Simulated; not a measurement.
# Ca: what a guessed cell relaxes into, part 3 of 3

The task: take a trial cell of Ca to zero force and stress.

DFT PBE, scalar-relativistic, plane waves, PAW. Earlier steps stand in the parts before.

### Step 4. Full relaxation

The end of the coarse run is made exact in the group found at a tolerance of 0.06 Å and reduced to its primitive cell, now 1 atoms.

input.yaml

```yaml
crystal:
  lattice:
    - [3.7375669385, 0.0, 0.0]
    - [-1.8687834692, 3.2368279171, 0.0]
    - [0.0, 0.0, 3.4724361796]
  atoms:
    - { symbol: Ca, position: [0.0, 0.0, 0.5] }
basis:
  ecutwfc: 420
kpoints:
  mp_grid: { grid: [18, 18, 16] }
hamiltonian:
  xc: pbe
scf:
  occupations: { method: gaussian, width: 0.1 }
output:
  forces: true
  stress: true
  eigenvalues: true
relax:
  adjacent_minimum: "off"
  f_tol: 0.01
  max_steps: 80
  cell: { stress_tol: 0.05 }
```

Command:

```console
$ dft run input.yaml --threads 1 --pin off --max-ram 2560MiB --backend cpu --events-out ev --progress --plain --runs-dir out
```

What it wrote, cut to the lines that bear on the results:

```text
Warning: RAYON_NUM_THREADS=1 ignored (pool sized by the plan → 1); use --threads N
[...]
Pseudopotentials: kind: paw
Pseudopotential: Ca, paw, valence charge 10, recommended cutoff 420 eV (normal), Ca.paw
Functional definition: PBE
[...]
Crystal: 1 atoms, lattice volume = 42.009 Å³
Basis set: ecut = 420 eV, 851 PW (Γ), exchange–correlation on 50×50×48 points (8 copies of the dense FFT grid, shifted against one another)
[...]
--- Relaxed structure (3 steps of the walk, 3 accepted, 1 SCFs on fresh bases) ---
  F+E_penalty+E_count = -1816.63351501 eV   max|allowed force component| = 0.000e0 eV/Å   (the final SCF, on the basis selected at the relaxed cell)
  cell:  # Å, volume = 42.7833 Å³
    - [3.7559391328142966, -2.900936939056571e-11, 0.0]
    - [-1.8779695663820253, 3.25273870409978, 0.0]
    - [0.0, 0.0, 3.5019257246743933]
  atoms:
    - { symbol: Ca, position: [0.0, 0.0, 0.49999999999999994] }
```

It took 46 s on 1 thread of Arm Neoverse N1, shared host; peak memory 0.41 GiB.

Relaxation path:

| step | energy from step 1 (eV/cell) | largest force component (eV/Å) | pressure (GPa) | volume (Å³) |
| --- | --- | --- | --- | --- |
| 1 | 0.0000 | 0.0000 | 0.24 | 42.01 |
| 2 | -0.0004 | 0.0000 | 0.15 | 42.29 |
| 3 | -0.0006 | 0.0000 | 0.00 | 42.78 |
| 4 | -0.0006 | 0.0000 | 0.00 | 42.78 |

Step 1 is the start. Step 4 repeats the geometry before it on a plane-wave basis chosen anew for that cell, so its energy need not be comparable with the rows above.

|  | before | after | change |
| --- | --- | --- | --- |
| a (Å) | 3.738 | 3.756 | +0.5 % |
| b (Å) | 3.738 | 3.756 | +0.5 % |
| c (Å) | 3.472 | 3.502 | +0.8 % |
| volume (Å³/atom) | 42.01 | 42.78 | +1.8 % |
| shortest distance (Å) | 3.472 | 3.502 | +0.8 % |
| space group (0.01 Å) | P6/mmm | P6/mmm | same |

Forces and stress were held to the start's 24 operations: a distortion of lower symmetry was not tested.

### Step 5. Results

What follows sums up all 3 parts. Changes of volume or cell count from the first structure of part 1.

| quantity | value |
| --- | --- |
| symmetry at the end (tolerance 0.05 Å) | space group P6/mmm (No. 191) |
| conventional cell | a = 3.756 Å, b = 3.756 Å, c = 3.502 Å, α = 90.00°, β = 90.00°, γ = 120.00° |
| volume | 42.78 Å³/atom |
| energy over the standard state | +0.23 eV/atom |
| gap on the mesh | none (metal) |

What this shows: The symmetry goes from space group Cmmm (No. 65) to space group P6/mmm (No. 191), and the volume per atom shrinks by 2.1 % from the first guess. It lies above the element's standard state, so it is metastable at best. No finished test with a distortion of lower symmetry is shown, so the end may be a saddle point.
